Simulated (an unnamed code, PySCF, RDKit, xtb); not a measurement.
# Isomers of C4H7FO3S, a sample narrowed down, part 2 of 2

Which of a sample of isomers of C4H7FO3S is the most stable in the gas at 298.15 K, and what are its properties? The sample is small against all isomers, and the most stable one of this formula need not be in it.

xtb, the unnamed code and PySCF; isolated molecules. Earlier steps stand in the parts before.

### 11 c637a at CCSD(T)/def2-SVP

Input file input.yaml:

```yaml
basis:
  gaussian: {orbitals: def2-SVP}
crystal:
  periodic: [false, false, false]
  atoms:
    - {symbol: C, position_ang: [0.486357, -1.007917, -0.097817]}
    - {symbol: C, position_ang: [-0.319129, 0.268832, 0.098037]}
    - {symbol: C, position_ang: [-1.824838, 0.068607, 0.396837]}
    - {symbol: C, position_ang: [-2.543928, -1.033029, -0.356570]}
    - {symbol: F, position_ang: [-2.462549, 1.277805, 0.108190]}
    - {symbol: O, position_ang: [0.155452, 1.024105, 1.233136]}
    - {symbol: O, position_ang: [0.121697, -0.651520, 3.253361]}
    - {symbol: O, position_ang: [-1.924250, -0.171182, 1.775321]}
    - {symbol: S, position_ang: [-0.588220, 0.510182, 2.675678]}
    - {symbol: H, position_ang: [1.562501, -0.755035, -0.147812]}
    - {symbol: H, position_ang: [0.335083, -1.700694, 0.752564]}
    - {symbol: H, position_ang: [0.205081, -1.518385, -1.039822]}
    - {symbol: H, position_ang: [-0.229497, 0.952125, -0.770468]}
    - {symbol: H, position_ang: [-2.115588, -2.022375, -0.115306]}
    - {symbol: H, position_ang: [-2.474088, -0.852514, -1.446434]}
    - {symbol: H, position_ang: [-3.609666, -1.021407, -0.061436]}
correlation: {method: ccsd_t, frozen_orbitals: {C: 1, S: 5, O: 1, H: 0, F: 1}}
```

Started as:

```sh
$ dft run input.yaml --threads 4 --pin off --max-ram 7830MiB --events-out events.jsonl --progress --plain --runs-dir runs
```

What it wrote (excerpt; [...] marks lines left out):

```text
Warning: RAYON_NUM_THREADS=4 ignored (pool sized by the plan → 4); use --threads N
Functional definition: HF
  name "HF"
[...]
1620 factors; integrals over basis functions are off by at most 1.2e-3 eV
[...]
mean field -23851.25487688 eV, -876.5174497642 hartree, gradient 1.8e-6 eV, S^2 0.000000; 0 other end points of the search recorded, 0 dependent functions left out
13 core orbitals not correlated: weight in the atoms' cores, before any rotation towards them, 1.000 or more for the frozen orbitals, at most 0.000 for the correlated occupied ones
reference -23851.25487688 eV, -876.5174497642 hartree; 27, 27 occupied and 125, 125 virtual orbitals, 1620 factors
second order -39.26063542 eV of doubles, -0.00000000 eV of singles
cycle   1  -39.22779190 eV  change    3.3e-2 eV  update   1.7e-1
[...]
cycle  10  -40.63807164 eV  change   -3.1e-5 eV  update   3.1e-5
perturbative correction -1.34507198 eV, -0.0494304836 hartree
Total energy: -23893.23802050 eV, -878.0603018351 hartree
```

Wall time 85 s (4 threads of Arm Neoverse V1, shared host); peak memory 2 GiB.

### 12 Free energies and the winner

Energies in kcal/mol from c735b; G adds the thermal terms to the CCSD(T)/def2-SVP + MP2/def2-TZVPP - MP2/def2-SVP energy. The columns left of the relaxed level are at the tight-binding geometries.

| label | SMILES | spin | GFN2-xTB | HF/STO-3G | r2SCAN-D4/def2-SVP | PBE-D3(BJ)/def2-SVP | HF/def2-SVP | MP2/def2-SVP | CCSD(T)/def2-SVP + MP2/def2-TZVPP - MP2/def2-SVP | G | share at equilibrium | T1 |
| --- | --- | --- | --- | --- | --- | --- | --- | --- | --- | --- | --- | --- |
| c735b | C[C@@H]1O[S@@](=O)O[C@]1(C)F | singlet | 0.0 | 0.0 | 0.0 | 0.0 | 0.0 | 0.0 | 0.0 | 0.0 | 87.6 % | 0.016 |
| c637a | C[C@@H]1O[S@](=O)O[C@@]1(C)F | singlet | -0.5 | -1.1 | -2.7 | 0.4 | 1.7 | 0.7 | 0.9 | 1.2 | 11.9 % | 0.016 |
| c266a | C[C@@H]1O[S@@](=O)O[C@@]1(C)F | singlet | 3.0 | -4.1 | -1.0 | 2.8 | 3.0 | 2.9 | 2.5 | 3.1 | 0.5 % | 0.016 |
| c953b | CC[C@@]1(F)CO[S@](=O)O1 | singlet | 5.7 | 2.8 | 3.7 | 6.4 | 7.2 | 7.3 | 7.2 | 7.7 | < 0.1 % | 0.016 |

Lowest found: c735b, `C[C@@H]1O[S@@](=O)O[C@]1(C)F`, a singlet. Bond lengths: C1–C2 1.513 Å, C2–C3 1.547 Å, C3–C4 1.516 Å, C3–F5 1.397 Å, C2–O6 1.444 Å, C3–O8 1.402 Å, O6–S9 1.697 Å, O7–S9 1.478 Å, O8–S9 1.751 Å, C1–H10 1.106 Å, C1–H11 1.106 Å, C1–H12 1.108 Å, C2–H13 1.114 Å, C4–H14 1.106 Å, C4–H15 1.106 Å, C4–H16 1.107 Å. Some angles: C1–C2–C3 115.3°, C1–C2–O6 108.7°, C3–C2–O6 104.1°, C2–C3–C4 115.6°, C2–C3–F5 108.4°, C2–C3–O8 106.4°, C4–C3–F5 108.3°, C4–C3–O8 109.6°, F5–C3–O8 108.3°, C2–O6–S9 110.2°.

```xyz
16

C     0.3901   -0.0385   -0.9535
C    -0.1848   -0.3343    0.4148
C    -1.6545   -0.8188    0.4245
C    -2.7043    0.2727    0.3447
F    -1.8406   -1.6855   -0.6551
O     0.5501   -1.4320    0.9973
O    -0.1202   -1.2478    3.5116
O    -1.8240   -1.5486    1.6098
S    -0.3092   -2.0833    2.3072
H     1.4566    0.2422   -0.8677
H     0.2956   -0.9293   -1.6014
H    -0.1550    0.8050   -1.4217
H    -0.1102    0.5517    1.0858
H    -3.7071   -0.1931    0.3648
H    -2.6106    0.9614    1.2047
H    -2.5941    0.8395   -0.5997
```

### 13 Density, orbitals and dipole (PBE0/def2-SVPD)

Input file input.yaml:

```yaml
crystal:
  periodic: [false, false, false]
  atoms:
    - {symbol: C, position_ang: [0.390100, -0.038453, -0.953490]}
    - {symbol: C, position_ang: [-0.184806, -0.334326, 0.414821]}
    - {symbol: C, position_ang: [-1.654477, -0.818794, 0.424467]}
    - {symbol: C, position_ang: [-2.704294, 0.272652, 0.344734]}
    - {symbol: F, position_ang: [-1.840620, -1.685466, -0.655072]}
    - {symbol: O, position_ang: [0.550054, -1.432001, 0.997264]}
    - {symbol: O, position_ang: [-0.120200, -1.247844, 3.511570]}
    - {symbol: O, position_ang: [-1.823978, -1.548553, 1.609771]}
    - {symbol: S, position_ang: [-0.309167, -2.083284, 2.307190]}
    - {symbol: H, position_ang: [1.456628, 0.242206, -0.867651]}
    - {symbol: H, position_ang: [0.295643, -0.929320, -1.601352]}
    - {symbol: H, position_ang: [-0.155013, 0.804996, -1.421698]}
    - {symbol: H, position_ang: [-0.110246, 0.551691, 1.085807]}
    - {symbol: H, position_ang: [-3.707106, -0.193096, 0.364804]}
    - {symbol: H, position_ang: [-2.610614, 0.961381, 1.204683]}
    - {symbol: H, position_ang: [-2.594131, 0.839469, -0.599674]}
basis:
  gaussian: {orbitals: def2-SVPD}
hamiltonian: {xc: {name: PBE0}}
output: {forces: true, orbitals: {seedname: orbitals}}
```

Started as:

```sh
$ dft run input.yaml --threads 4 --pin off --max-ram 7830MiB --events-out events.jsonl --progress --plain --runs-dir runs
```

What it wrote (excerpt; [...] marks lines left out):

```text
Warning: RAYON_NUM_THREADS=4 ignored (pool sized by the plan → 4); use --threads N
Functional definition: PBE0
  name "PBE0"
[...]
2139 factors; their error is unknown
[...]
mean field -23924.53842866 eV, -879.2105706187 hartree, gradient 3.9e-5 eV, S^2 0.000000; 0 other end points of the search recorded, 0 dependent functions left out
[...]
reference -23924.53847268 eV, -879.2105722363 hartree; 40, 40 occupied and 215, 215 virtual orbitals, 2139 factors
[...]
Atom 11 at    -0.155013     0.804996    -1.421698 Å, force     0.154869    -0.240786     0.143097 eV/Å
Atom 12 at    -0.110246     0.551691     1.085807 Å, force    -0.011343    -0.317961    -0.203466 eV/Å
Atom 13 at    -3.707106    -0.193096     0.364804 Å, force     0.292866     0.130761    -0.003700 eV/Å
Atom 14 at    -2.610614     0.961381     1.204683 Å, force     0.005503    -0.212643    -0.239373 eV/Å
Atom 15 at    -2.594131     0.839469    -0.599674 Å, force    -0.019525    -0.170973     0.272239 eV/Å
Dipole moment:    -0.052962     0.417939    -0.455520 e Å
```

It took 10 s on 4 threads of Arm Neoverse V1, shared host; peak memory 1.1 GiB.

### 14 Electronic excitations (TD-PBE0/def2-SVPD)

An in-house driver calls PySCF's response routines at TD-PBE0/def2-SVPD; it has no typed input.

What it wrote:

```text
coarse grid: 14656 points
cycle   1  E = -878.8336505686  dE =  1.438e+00  |g| = 1.139e+00  |ddm| = 5.896e+00
cycle   2  E = -878.0867220376  dE =  7.469e-01  |g| = 2.240e+00  |ddm| = 4.514e+00
cycle   3  E = -879.0387852198  dE = -9.521e-01  |g| = 4.964e-01  |ddm| = 2.923e+00
cycle   4  E = -879.0870591705  dE = -4.827e-02  |g| = 1.072e-01  |ddm| = 6.399e-01
cycle   5  E = -879.0888642761  dE = -1.805e-03  |g| = 4.198e-02  |ddm| = 1.691e-01
cycle   6  E = -879.0892223507  dE = -3.581e-04  |g| = 9.573e-03  |ddm| = 6.667e-02
cycle   7  E = -879.0892381201  dE = -1.577e-05  |g| = 3.291e-03  |ddm| = 1.540e-02
cycle   8  E = -879.0892400796  dE = -1.960e-06  |g| = 9.275e-04  |ddm| = 4.652e-03
final grid: 139416 points
cycle   9  E = -879.2105559772  dE = -4.010e-05  |g| = 1.266e-02  |ddm| = 1.433e-01
cycle  10  E = -879.2105213061  dE =  3.467e-05  |g| = 1.847e-02  |ddm| = 3.996e-02
cycle  11  E = -879.2105881355  dE = -6.683e-05  |g| = 1.597e-03  |ddm| = 2.345e-02
cycle  12  E = -879.2105886600  dE = -5.245e-07  |g| = 4.699e-04  |ddm| = 2.687e-03
cycle  13  E = -879.2105886977  dE = -3.762e-08  |g| = 2.076e-04  |ddm| = 8.952e-04
cycle  14  E = -879.2105887052  dE = -7.506e-09  |g| = 6.697e-05  |ddm| = 3.064e-04
cycle  15  E = -879.2105887059  dE = -7.822e-10  |g| = 3.150e-05  |ddm| = 1.191e-04
converged SCF energy = -879.2105887059

Static polarisability (au): isotropic 80.058, principal 68.238 77.295 94.640

Singlet excitations
state   eV       nm        f      main configurations
  1   5.5236    224.5   0.02011   H->L 0.94
  2   6.2636    197.9   0.00672   H-1->L 0.92
  3   6.6538    186.3   0.00830   H-2->L 0.95
  4   7.1542    173.3   0.00355   H-3->L 0.51, H->L+1 0.33, H-4->L 0.08
  5   7.4888    165.6   0.00996   H-4->L 0.83, H-3->L 0.11
  6   7.6057    163.0   0.02850   H-1->L+1 0.53, H->L+1 0.17, H-3->L 0.11
  7   7.8126    158.7   0.02758   H->L+2 0.49, H-1->L+1 0.19
  8   7.8865    157.2   0.04718   H->L+2 0.25, H-5->L 0.21, H->L+1 0.19

Triplet excitations (Tamm-Dancoff, eV): 4.5392 5.4577 6.0532
```

The roots found:

| excited state | energy (eV) | strength |
| --- | --- | --- |
| 1 | 5.524 | 0.0201 |
| 2 | 6.264 | 0.0067 |
| 3 | 6.654 | 0.0083 |
| 4 | 7.154 | 0.0036 |
| 5 | 7.489 | 0.0100 |
| 6 | 7.606 | 0.0285 |
| 7 | 7.813 | 0.0276 |
| 8 | 7.886 | 0.0472 |

### 15 NMR shieldings (GIAO PBE0/pcSseg-1)

An in-house driver calls PySCF's response routines at GIAO PBE0/pcSseg-1; it has no typed input.

What it wrote:

```text
coarse grid: 14656 points
cycle   1  E = -879.2209785381  dE =  1.520e+00  |g| = 1.211e+00  |ddm| = 3.782e+00
cycle   2  E = -878.4396744454  dE =  7.813e-01  |g| = 2.341e+00  |ddm| = 2.498e+00
cycle   3  E = -879.4348073333  dE = -9.951e-01  |g| = 5.420e-01  |ddm| = 1.976e+00
cycle   4  E = -879.4901915911  dE = -5.538e-02  |g| = 1.075e-01  |ddm| = 4.470e-01
cycle   5  E = -879.4918468849  dE = -1.655e-03  |g| = 4.240e-02  |ddm| = 9.235e-02
cycle   6  E = -879.4921871598  dE = -3.403e-04  |g| = 1.107e-02  |ddm| = 3.381e-02
cycle   7  E = -879.4922073357  dE = -2.018e-05  |g| = 3.561e-03  |ddm| = 9.384e-03
cycle   8  E = -879.4922094821  dE = -2.146e-06  |g| = 1.072e-03  |ddm| = 2.984e-03
final grid: 139416 points
cycle   9  E = -879.5878704515  dE = -3.549e-05  |g| = 1.376e-02  |ddm| = 2.937e-02
cycle  10  E = -879.5878313945  dE =  3.906e-05  |g| = 2.003e-02  |ddm| = 2.281e-02
cycle  11  E = -879.5879059144  dE = -7.452e-05  |g| = 1.815e-03  |ddm| = 1.375e-02
cycle  12  E = -879.5879065154  dE = -6.010e-07  |g| = 5.702e-04  |ddm| = 1.712e-03
cycle  13  E = -879.5879065612  dE = -4.574e-08  |g| = 2.915e-04  |ddm| = 5.751e-04
cycle  14  E = -879.5879065764  dE = -1.521e-08  |g| = 6.843e-05  |ddm| = 2.425e-04
cycle  15  E = -879.5879065771  dE = -7.522e-10  |g| = 3.442e-05  |ddm| = 7.033e-05
cycle  16  E = -879.5879065773  dE = -2.010e-10  |g| = 6.667e-06  |ddm| = 2.662e-05
converged SCF energy = -879.5879065773

GIAO shielding tensors (ppm)
atom      isotropic    diamagn.    paramagn.     s11        s22        s33       span
  0 C      168.125     247.488     -79.362    158.062    163.716    182.598     24.535
  1 C       95.858     248.372    -152.514     52.881     97.051    137.642     84.761
  2 C       62.068     249.727    -187.659     50.518     53.516     82.168     31.650
  3 C      160.576     249.602     -89.026    137.059    159.809    184.860     47.802
  4 F      301.025     476.984    -175.959    197.691    341.525    363.858    166.166
  5 O       83.914     400.709    -316.795    -45.476     54.559    242.660    288.136
  6 O      -31.208     395.505    -426.713   -282.874     -8.890    198.140    481.014
  7 O       26.843     402.569    -375.727    -73.859      3.373    151.014    224.872
  8 S     -124.742    1049.374   -1174.115   -430.182    -87.691    143.648    573.830
  9 H       29.329      29.906      -0.577     24.748     26.899     36.340     11.592
 10 H       29.245      29.886      -0.641     24.883     28.351     34.501      9.618
 11 H       29.795      30.562      -0.767     24.987     28.314     36.084     11.097
 12 H       26.455      33.761      -7.305     23.939     26.098     29.329      5.389
 13 H       28.851      26.666       2.185     25.108     26.636     34.808      9.699
 14 H       29.801      29.704       0.097     25.734     27.707     35.963     10.229
 15 H       29.540      30.037      -0.497     25.120     28.442     35.059      9.939
```

Isotropic shieldings, averaged over atoms that the bond graph makes equivalent (absolute, not shifts):

| atoms | shielding (ppm) |
| --- | --- |
| C1 | 168.1 |
| C2 | 95.9 |
| C3 | 62.1 |
| C4 | 160.6 |
| F5 | 301.0 |
| O6 | 83.9 |
| O7 | -31.2 |
| O8 | 26.8 |
| S9 | -124.7 |
| H10, H11, H12 | 29.46 |
| H13 | 26.46 |
| H14, H15, H16 | 29.40 |

### 16 The cation at the same geometry (PBE0/def2-SVPD)

input.yaml: that of step 13 with these lines changed.

```diff
@@ -21,3 +21,4 @@
   gaussian: {orbitals: def2-SVPD}
-hamiltonian: {xc: {name: PBE0}}
-output: {forces: true, orbitals: {seedname: orbitals}}
+total_charge: 1
+magnetization: {spin_polarized: true, initial_magnetization: 1}
+hamiltonian: {xc: pbe0}
```

Started as:

```sh
$ dft run input.yaml --threads 4 --pin off --max-ram 7830MiB --events-out events.jsonl --progress --plain --runs-dir runs
```

What it wrote (excerpt; [...] marks lines left out):

```text
Warning: RAYON_NUM_THREADS=4 ignored (pool sized by the plan → 4); use --threads N
Functional definition: PBE0
  name "PBE0"
[...]
2139 factors; their error is unknown
[...]
mean field -23913.98450846 eV, -878.8227212050 hartree, gradient 2.7e-5 eV, S^2 0.761324; 6 other end points of the search recorded, 0 dependent functions left out
reference -23913.98455637 eV, -878.8227229656 hartree; 40, 39 occupied and 215, 216 virtual orbitals, 2139 factors
Total energy: -23913.98455637 eV, -878.8227229656 hartree
```

Run time: 30 s. Hardware: 4 threads of Arm Neoverse V1, shared host; peak memory 1.3 GiB.

Difference from the parent: 10.55 eV.

### 17 The anion at the same geometry (PBE0/def2-SVPD)

input.yaml: that of step 16 with these lines changed.

```diff
@@ -20,5 +20,11 @@
 basis:
-  gaussian: {orbitals: def2-SVPD}
-total_charge: 1
-magnetization: {spin_polarized: true, initial_magnetization: 1}
-hamiltonian: {xc: pbe0}
+  gaussian:
+    orbitals: def2-SVPD
+total_charge: -1
+magnetization:
+  spin_polarized: true
+  initial_magnetization: 1
+hamiltonian:
+  xc: {name: PBE0}
+scf:
+  lower_state_search: off
```

Started as:

```sh
$ dft run input.yaml --threads 4 --pin off --max-ram 7830MiB --events-out events.jsonl --progress --plain --runs-dir runs
```

What it wrote (excerpt; [...] marks lines left out):

```text
Warning: RAYON_NUM_THREADS=4 ignored (pool sized by the plan → 4); use --threads N
Functional definition: PBE0
  name "PBE0"
[...]
2139 factors; their error is unknown
[...]
mean field -23924.03394587 eV, -879.1920312181 hartree, gradient 7.4e-6 eV, S^2 0.753637; 0 other end points of the search recorded, 0 dependent functions left out
reference -23924.03399268 eV, -879.1920329382 hartree; 41, 40 occupied and 214, 215 virtual orbitals, 2139 factors
Total energy: -23924.03399268 eV, -879.1920329382 hartree
Checks for a lower state left out: stability, starts, cluster_reference, orbital_swaps, neighbouring_geometries, increment
```

Wall time 10 s (4 threads of Arm Neoverse V1, shared host); peak memory 1.2 GiB.

Parent less the species with the added electron: -0.50 eV. The extra electron isn't bound at this geometry, so the number measures the basis, not the molecule.

### 18 The triplet at the same geometry (PBE0/def2-SVPD)

input.yaml: that of step 17 with these lines changed.

```diff
@@ -1 +1,3 @@
+basis:
+  gaussian: {orbitals: def2-SVPD}
 crystal:
@@ -19,12 +21,3 @@
     - {symbol: H, position_ang: [-2.594131, 0.839469, -0.599674]}
-basis:
-  gaussian:
-    orbitals: def2-SVPD
-total_charge: -1
-magnetization:
-  spin_polarized: true
-  initial_magnetization: 1
-hamiltonian:
-  xc: {name: PBE0}
-scf:
-  lower_state_search: off
+magnetization: {spin_polarized: true, initial_magnetization: 2}
+hamiltonian: {xc: pbe0}
```

Started as:

```sh
$ dft run input.yaml --threads 4 --pin off --max-ram 7830MiB --events-out events.jsonl --progress --plain --runs-dir runs
```

What it wrote (excerpt; [...] marks lines left out):

```text
Warning: RAYON_NUM_THREADS=4 ignored (pool sized by the plan → 4); use --threads N
Functional definition: PBE0
  name "PBE0"
[...]
2139 factors; their error is unknown
[...]
mean field -23920.01078674 eV, -879.0441828470 hartree, gradient 4.3e-5 eV, S^2 2.010942; 2 other end points of the search recorded, 0 dependent functions left out
reference -23920.01083269 eV, -879.0441845355 hartree; 41, 39 occupied and 214, 216 virtual orbitals, 2139 factors
Total energy: -23920.01083269 eV, -879.0441845355 hartree
```

It took 22 s on 4 threads of Arm Neoverse V1, shared host; peak memory 1.3 GiB.

It lies 4.53 eV above the singlet.

### 19 Outcome

What follows sums up all 2 parts.

```
                                           quantity                                                                     value
                             lowest structure found                                     C[C@@H]1O[S@@](=O)O[C@]1(C)F, singlet
                                      next finalist           C[C@@H]1O[S@](=O)O[C@@]1(C)F, singlet, 1.2 kcal/mol higher in G
          share at equilibrium, among the finalists                                                                    87.6 %
                                             funnel  43 starts, 41 minima at GFN2-xTB, 12 screening runs, 5 relaxed, 4 ranked
                     dipole moment (PBE0/def2-SVPD)                                                                    2.98 D
                       HOMO energy (PBE0/def2-SVPD)                                                                  -8.58 eV
                       LUMO energy (PBE0/def2-SVPD)                                                                  -1.39 eV
                     HOMO–LUMO gap (PBE0/def2-SVPD)                                                                   7.19 eV
              lowest excitation (TD-PBE0/def2-SVPD)                                                       5.52 eV (f = 0.020)
       strongest of the states computed, same level                                                       7.89 eV (f = 0.047)
lowest triplet excitation, same level, Tamm-Dancoff                                                                   4.54 eV
                         vertical ionisation energy                                                                  10.55 eV
                         vertical electron affinity                        -0.50 eV (unbound: the value depends on the basis)
                      vertical triplet less singlet                                                                  +4.53 eV
```

**Reading.** The search ends on `C[C@@H]1O[S@@](=O)O[C@]1(C)F`. The next finalist is drawn with the same bonds. At 1.2 kcal/mol the two aren't resolved. GFN2-xTB, HF/STO-3G, r2SCAN-D4/def2-SVP, PBE-D3(BJ)/def2-SVP, HF/def2-SVP and MP2/def2-SVP already put its bonding pattern lowest among the structures in one piece. 6 minima inside the window were never screened. The search is not exhaustive (a finite list of starts, one conformer a finalist), so a lower isomer can't be ruled out. Only 14 drawn patterns were tried, so whole families of isomers are missing, and the result ranks this sample alone. The lowest isomer need not be the one that is made and kept in a bottle, which depends on barriers.
